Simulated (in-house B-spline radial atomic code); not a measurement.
**Ts³⁵⁺: excited configurations in jj coupling**

Wanted: excitation energies of Ts³⁵⁺ as differences of total energies (ΔSCF).

Method: Dirac-Hartree-Fock, average of configuration, Fermi nucleus, basis-set limit. Code: in-house B-spline radial atomic code version 1.

## 1. The atom as given

| Quantity | Value |
| --- | --- |
| element | tennessine (Z = 117) |
| charge | +35 |
| electrons | 82 |
| configuration | 1s2 2s2 2p6 3s2 3p6 3d10 4s2 4p6 4d10 4f14 5s2 5p6 5d10 5f-2 6s2 |
| Hamiltonian | Dirac-Coulomb |
| nucleus | Fermi, rms radius 6.129 fm |

In configurations, a minus sign after the shell means j = l − 1/2 and a plus sign j = l + 1/2; the count of electrons follows.

The configuration is taken from the isoelectronic series, and need not be the lowest at this charge.

Settings, as recorded:

```ini
Z = 117
electrons = 82.0
configuration = 1s2 2s2 2p6 3s2 3p6 3d10 4s2 4p6 4d10 4f14 5s2 5p6 5d10 5f-2 6s2
hamiltonian = dirac
method = hf
spin_polarised = False
nucleus = fermi
rms_radius = 6.128898200322215
mass_number = 294
atomic_mass = 294.21084
speed_of_light = 137.035999084
```

From the earlier run of the reference: total energy -52942.932769 hartree. Levels, eight at most:

| orbital | occupation | energy (eV) | <r> (bohr) |
| --- | --- | --- | --- |
| 4f7/2 | 8 | -2294.90 | 0.2358 |
| 5s1/2 | 2 | -2024.50 | 0.4066 |
| 5p1/2 | 2 | -1896.24 | 0.4102 |
| 5p3/2 | 4 | -1571.22 | 0.4823 |
| 5d3/2 | 4 | -1376.40 | 0.4937 |
| 5d5/2 | 6 | -1323.08 | 0.5125 |
| 5f5/2 | 2 | -1096.62 | 0.5295 |
| 6s1/2 | 2 | -1065.80 | 0.7058 |

## 2. Configuration 1s2 2s2 2p6 3s2 3p6 3d10 4s2 4p6 4d10 4f14 5s2 5p6 5d10 5f-1 6s2 8s1

Changes to the settings of step 1:

```diff
@@ -2,3 +2,3 @@
 electrons = 82.0
-configuration = 1s2 2s2 2p6 3s2 3p6 3d10 4s2 4p6 4d10 4f14 5s2 5p6 5d10 5f-2 6s2
+configuration = 1s2 2s2 2p6 3s2 3p6 3d10 4s2 4p6 4d10 4f14 5s2 5p6 5d10 5f-1 6s2 8s1
 hamiltonian = dirac
```

Results of the run (chosen fields of its result record, rounded):

```text
{
  "status": "converged",
  "iterations": 9,
  "energy [hartree]": {"total": -52920.023405, "kinetic": 80065.2246775, "nuclear": -147351.264084, "coulomb": 15054.4790841, "exact_exchange": -688.463083021},
  "breit [hartree]": {"gaunt": 105.7392, "retardation": -10.47646, "frequency_dependence": -3.083246},
  "qed [hartree]": {"uehling": -43.69906, "wichmann_kroll": 2.814426},
  "recoil [hartree]": 0.04419719,
  "orbitals [hartree, bohr; first row names the columns]": [
    ["name", "occ", "eps", "<r>"],
    ["1s1/2", 2.0, -8028.5617, 0.0089872],
    ["2s1/2", 2.0, -1710.3548, 0.036796],
    ["2p1/2", 2.0, -1672.4404, 0.028066],
    ["2p3/2", 4.0, -1156.8257, 0.042394],
    ["3s1/2", 2.0, -497.47042, 0.098319],
    ["3p1/2", 2.0, -478.022, 0.090369],
    ["3p3/2", 4.0, -351.37248, 0.11575],
    ["3d3/2", 4.0, -320.24617, 0.098517],
    ["3d5/2", 6.0, -300.01879, 0.10521],
    ["4s1/2", 2.0, -175.62244, 0.21053],
    ["4p1/2", 2.0, -165.78314, 0.2055],
    ["4p3/2", 4.0, -128.46165, 0.2497],
    ["4d3/2", 4.0, -113.04103, 0.24031],
    ["4d5/2", 6.0, -107.26291, 0.25157],
    ["4f5/2", 6.0, -87.217512, 0.23027],
    ["4f7/2", 8.0, -85.465647, 0.23551],
    ["5s1/2", 2.0, -75.372121, 0.40576],
    ["5p1/2", 2.0, -70.616652, 0.40913],
    ["5p3/2", 4.0, -58.633195, 0.48072],
    ["5d3/2", 4.0, -51.365809, 0.49154],
    ["5d5/2", 6.0, -49.485183, 0.51008],
    ["5f5/2", 1.0, -41.126343, 0.52575],
    ["6s1/2", 2.0, -39.816566, 0.70102],
    ["8s1/2", 1.0, -17.34458, 1.5708]
  ],
  "sum_r [bohr^k]": {"-1": 1260.843, "1": 21.82806, "2": 11.06394},
  "energy_minus_base [hartree]": 22.9093645
}
```

Wall time 1.8 s (1 thread, shared host).

energy_minus_base is the energy less that of the reference run.

## 3. Run with 1s2 2s2 2p6 3s2 3p6 3d10 4s2 4p6 4d10 4f14 5s2 5p6 5d10 5f+1 6s2 9g-1

Changes to the settings of step 2:

```diff
@@ -2,3 +2,3 @@
 electrons = 82.0
-configuration = 1s2 2s2 2p6 3s2 3p6 3d10 4s2 4p6 4d10 4f14 5s2 5p6 5d10 5f-1 6s2 8s1
+configuration = 1s2 2s2 2p6 3s2 3p6 3d10 4s2 4p6 4d10 4f14 5s2 5p6 5d10 5f+1 6s2 9g-1
 hamiltonian = dirac
```

Result record:

```text
{
  "status": "converged",
  "iterations": 9,
  "energy [hartree]": {"total": -52911.0017656, "kinetic": 80049.8905661, "nuclear": -147301.856271, "coulomb": 15029.3118009, "exact_exchange": -688.347861503},
  "breit [hartree]": {"gaunt": 105.713, "retardation": -10.47433, "frequency_dependence": -3.083924},
  "qed [hartree]": {"uehling": -43.69134, "wichmann_kroll": 2.813988},
  "recoil [hartree]": 0.04418327,
  "orbitals [hartree, bohr; first row names the columns]": [
    ["name", "occ", "eps", "<r>"],
    ["1s1/2", 2.0, -8028.9363, 0.0089872],
    ["2s1/2", 2.0, -1710.7059, 0.036796],
    ["2p1/2", 2.0, -1672.7996, 0.028066],
    ["2p3/2", 4.0, -1157.1779, 0.042394],
    ["3s1/2", 2.0, -497.79736, 0.098317],
    ["3p1/2", 2.0, -478.33993, 0.090365],
    ["3p3/2", 4.0, -351.70731, 0.11575],
    ["3d3/2", 4.0, -320.544, 0.098508],
    ["3d5/2", 6.0, -300.37065, 0.1052],
    ["4s1/2", 2.0, -175.92409, 0.21053],
    ["4p1/2", 2.0, -166.08257, 0.20549],
    ["4p3/2", 4.0, -128.76526, 0.2497],
    ["4d3/2", 4.0, -113.33664, 0.24026],
    ["4d5/2", 6.0, -107.57139, 0.25157],
    ["4f5/2", 6.0, -87.488934, 0.23028],
    ["4f7/2", 8.0, -85.794747, 0.23545],
    ["5s1/2", 2.0, -75.654796, 0.40574],
    ["5p1/2", 2.0, -70.856459, 0.40893],
    ["5p3/2", 4.0, -58.939991, 0.4806],
    ["5d3/2", 4.0, -51.542319, 0.4914],
    ["5d5/2", 6.0, -49.832266, 0.50982],
    ["5f7/2", 1.0, -40.929347, 0.53363],
    ["6s1/2", 2.0, -40.06897, 0.70087],
    ["9g7/2", 1.0, -8.7854957, 2.7899]
  ],
  "sum_r [bohr^k]": {"-1": 1260.421, "1": 23.05112, "2": 17.1346},
  "energy_minus_base [hartree]": 31.9310038
}
```

It took 3.5 s on 1 thread, shared host.

Radial density 4πr²n(r) and radial functions P(r) = rR(r):

| r (bohr) | 4πr²n | 5f7/2 | 9g7/2 |
| --- | --- | --- | --- |
| 0.00139 | 130.8 | 0.0000 | 0.0000 |
| 0.00222 | 178.9 | 0.0000 | 0.0000 |
| 0.00354 | 217.2 | 0.0000 | 0.0000 |
| 0.00564 | 224.0 | 0.0001 | 0.0000 |
| 0.00898 | 196.7 | 0.0006 | 0.0000 |
| 0.0143 | 185.7 | 0.0030 | 0.0000 |
| 0.0228 | 228.6 | 0.0148 | 0.0001 |
| 0.0364 | 224.6 | 0.0644 | 0.0010 |
| 0.0580 | 208.3 | 0.2298 | 0.0061 |
| 0.0924 | 237.7 | 0.6076 | 0.0316 |
| 0.147 | 168.0 | 0.9836 | 0.1230 |
| 0.235 | 172.3 | 0.4744 | 0.3145 |
| 0.374 | 73.77 | -1.0656 | 0.3527 |
| 0.596 | 39.40 | -1.4810 | -0.2422 |
| 0.950 | 3.100 | -0.4316 | -0.0968 |
| 1.51 | 0.04957 | -0.0180 | 0.2019 |
| 2.41 | 0.008123 | 0.0000 | -0.0899 |
| 3.84 | 0.2850 | 0.0000 | 0.5339 |
| 6.13 | 2.202e-05 | 0.0000 | 0.0047 |
| 9.76 | 7.409e-09 | 0.0000 | 0.0001 |

On the record's full grid the radial density has clear maxima near r = 0.0045, 0.029, 0.073, 0.19, 1.9, 3.0 bohr.

## 4. Run with 1s2 2s2 2p6 3s2 3p6 3d10 4s2 4p6 4d10 4f14 5s2 5p6 5d-3 5d+6 5f-1 5f+1 6s2 10g+1

Settings, as recorded:

```ini
Z = 117
electrons = 82.0
configuration = 1s2 2s2 2p6 3s2 3p6 3d10 4s2 4p6 4d10 4f14 5s2 5p6 5d-3 5d+6 5f-1 5f+1 6s2 10g+1
hamiltonian = dirac
method = hf
spin_polarised = False
nucleus = fermi
rms_radius = 6.128898200322215
mass_number = 294
atomic_mass = 294.21084
speed_of_light = 137.035999084
```

Result record:

```text
{
  "status": "converged",
  "iterations": 9,
  "energy [hartree]": {"total": -52899.064764, "kinetic": 80034.525532, "nuclear": -147259.091154, "coulomb": 15011.5524983, "exact_exchange": -686.05164044},
  "breit [hartree]": {"gaunt": 105.6635, "retardation": -10.46816, "frequency_dependence": -3.083952},
  "qed [hartree]": {"uehling": -43.69255, "wichmann_kroll": 2.814063},
  "recoil [hartree]": 0.04416961,
  "orbitals [hartree, bohr; first row names the columns]": [
    ["name", "occ", "eps", "<r>"],
    ["1s1/2", 2.0, -8029.3098, 0.0089872],
    ["2s1/2", 2.0, -1711.0346, 0.036795],
    ["2p1/2", 2.0, -1673.1328, 0.028065],
    ["2p3/2", 4.0, -1157.4988, 0.042392],
    ["3s1/2", 2.0, -498.00752, 0.098312],
    ["3p1/2", 2.0, -478.56336, 0.09036],
    ["3p3/2", 4.0, -351.9057, 0.11574],
    ["3d3/2", 4.0, -320.75977, 0.098512],
    ["3d5/2", 6.0, -300.575, 0.10519],
    ["4s1/2", 2.0, -176.10295, 0.21053],
    ["4p1/2", 2.0, -166.24465, 0.20551],
    ["4p3/2", 4.0, -128.94833, 0.24967],
    ["4d3/2", 4.0, -113.48406, 0.24059],
    ["4d5/2", 6.0, -107.75701, 0.25154],
    ["4f5/2", 6.0, -87.680693, 0.23021],
    ["4f7/2", 8.0, -85.97252, 0.23544],
    ["5s1/2", 2.0, -75.776294, 0.40552],
    ["5p1/2", 2.0, -70.910978, 0.40856],
    ["5p3/2", 4.0, -59.057541, 0.48038],
    ["5d3/2", 3.0, -51.75643, 0.49078],
    ["5d5/2", 6.0, -49.962905, 0.5095],
    ["5f5/2", 1.0, -41.429573, 0.52537],
    ["5f7/2", 1.0, -41.058862, 0.53314],
    ["6s1/2", 2.0, -40.172942, 0.70055],
    ["10g9/2", 1.0, -7.0437772, 3.5525]
  ],
  "sum_r [bohr^k]": {"-1": 1260.055, "1": 23.84104, "2": 22.59499},
  "energy_minus_base [hartree]": 43.8680054
}
```

Wall time 4.1 s (1 thread, shared host).

## 5. Run with 1s2 2s2 2p6 3s2 3p6 3d10 4s2 4p6 4d10 4f-5 4f+8 5s2 5p6 5d10 5f-1 5f+1 6s2 9s1

Settings, as recorded:

```ini
Z = 117
electrons = 82.0
configuration = 1s2 2s2 2p6 3s2 3p6 3d10 4s2 4p6 4d10 4f-5 4f+8 5s2 5p6 5d10 5f-1 5f+1 6s2 9s1
hamiltonian = dirac
method = hf
spin_polarised = False
nucleus = fermi
rms_radius = 6.128898200322215
mass_number = 294
atomic_mass = 294.21084
speed_of_light = 137.035999084
```

Result record:

```text
{
  "status": "converged",
  "iterations": 9,
  "energy [hartree]": {"total": -52869.5211186, "kinetic": 80017.9693307, "nuclear": -147147.654787, "coulomb": 14942.9952442, "exact_exchange": -682.830906327},
  "breit [hartree]": {"gaunt": 105.6769, "retardation": -10.47485, "frequency_dependence": -3.086163},
  "qed [hartree]": {"uehling": -43.70204, "wichmann_kroll": 2.814635},
  "recoil [hartree]": 0.04420204,
  "orbitals [hartree, bohr; first row names the columns]": [
    ["name", "occ", "eps", "<r>"],
    ["1s1/2", 2.0, -8030.3292, 0.0089872],
    ["2s1/2", 2.0, -1712.1907, 0.036797],
    ["2p1/2", 2.0, -1674.2572, 0.028067],
    ["2p3/2", 4.0, -1158.678, 0.042396],
    ["3s1/2", 2.0, -499.34937, 0.098307],
    ["3p1/2", 2.0, -479.86238, 0.090351],
    ["3p3/2", 4.0, -353.24002, 0.11572],
    ["3d3/2", 4.0, -322.01109, 0.098456],
    ["3d5/2", 6.0, -301.93057, 0.10518],
    ["4s1/2", 2.0, -177.09389, 0.21015],
    ["4p1/2", 2.0, -167.19658, 0.20509],
    ["4p3/2", 4.0, -129.75929, 0.24898],
    ["4d3/2", 4.0, -114.21871, 0.23951],
    ["4d5/2", 6.0, -108.57022, 0.25059],
    ["4f5/2", 5.0, -88.604417, 0.22896],
    ["4f7/2", 8.0, -86.924873, 0.23409],
    ["5s1/2", 2.0, -76.111514, 0.40397],
    ["5p1/2", 2.0, -71.326714, 0.40711],
    ["5p3/2", 4.0, -59.233723, 0.4782],
    ["5d3/2", 4.0, -51.900433, 0.48848],
    ["5d5/2", 6.0, -50.079821, 0.50676],
    ["5f5/2", 1.0, -41.602359, 0.52161],
    ["5f7/2", 1.0, -41.153591, 0.52922],
    ["6s1/2", 2.0, -40.144921, 0.69812],
    ["9s1/2", 1.0, -12.806116, 2.1202]
  ],
  "sum_r [bohr^k]": {"-1": 1259.103, "1": 22.58458, "2": 13.48987},
  "energy_minus_base [hartree]": 73.4116508
}
```

Wall time 3.4 s (1 thread, shared host).

## 6. The excitation energies

| net move | configuration | energy above the reference (eV) | largest <r> (bohr) |
| --- | --- | --- | --- |
| 5f5/2 → 8s | 1s2 2s2 2p6 3s2 3p6 3d10 4s2 4p6 4d10 4f14 5s2 5p6 5d10 5f-1 6s2 8s1 | 623.40 | 1.57 |
| 2×5f5/2 → 5f7/2, 9g7/2 | 1s2 2s2 2p6 3s2 3p6 3d10 4s2 4p6 4d10 4f14 5s2 5p6 5d10 5f+1 6s2 9g-1 | 868.89 | 2.79 |
| 5d3/2, 5f5/2 → 10g9/2, 5f7/2 | 1s2 2s2 2p6 3s2 3p6 3d10 4s2 4p6 4d10 4f14 5s2 5p6 5d-3 5d+6 5f-1 5f+1 6s2 10g+1 | 1193.71 | 3.55 |
| 4f5/2, 5f5/2 → 5f7/2, 9s | 1s2 2s2 2p6 3s2 3p6 3d10 4s2 4p6 4d10 4f-5 4f+8 5s2 5p6 5d10 5f-1 5f+1 6s2 9s1 | 1997.63 | 2.12 |

**Reading.** At the bottom stands 5f5/2 → 8s (623.40 eV), at the top 4f5/2, 5f5/2 → 5f7/2, 9s (1997.63 eV). Koopmans' estimate of the ionisation threshold is 1065.80 eV; 2 configurations exceed it by over 2 % and could autoionise. Two partly filled shells share a symmetry and can mix in the average, which may lower the energy, for: 4f5/2, 5f5/2 → 5f7/2, 9s. These are averages over configurations, without correlation, not spectroscopic levels.
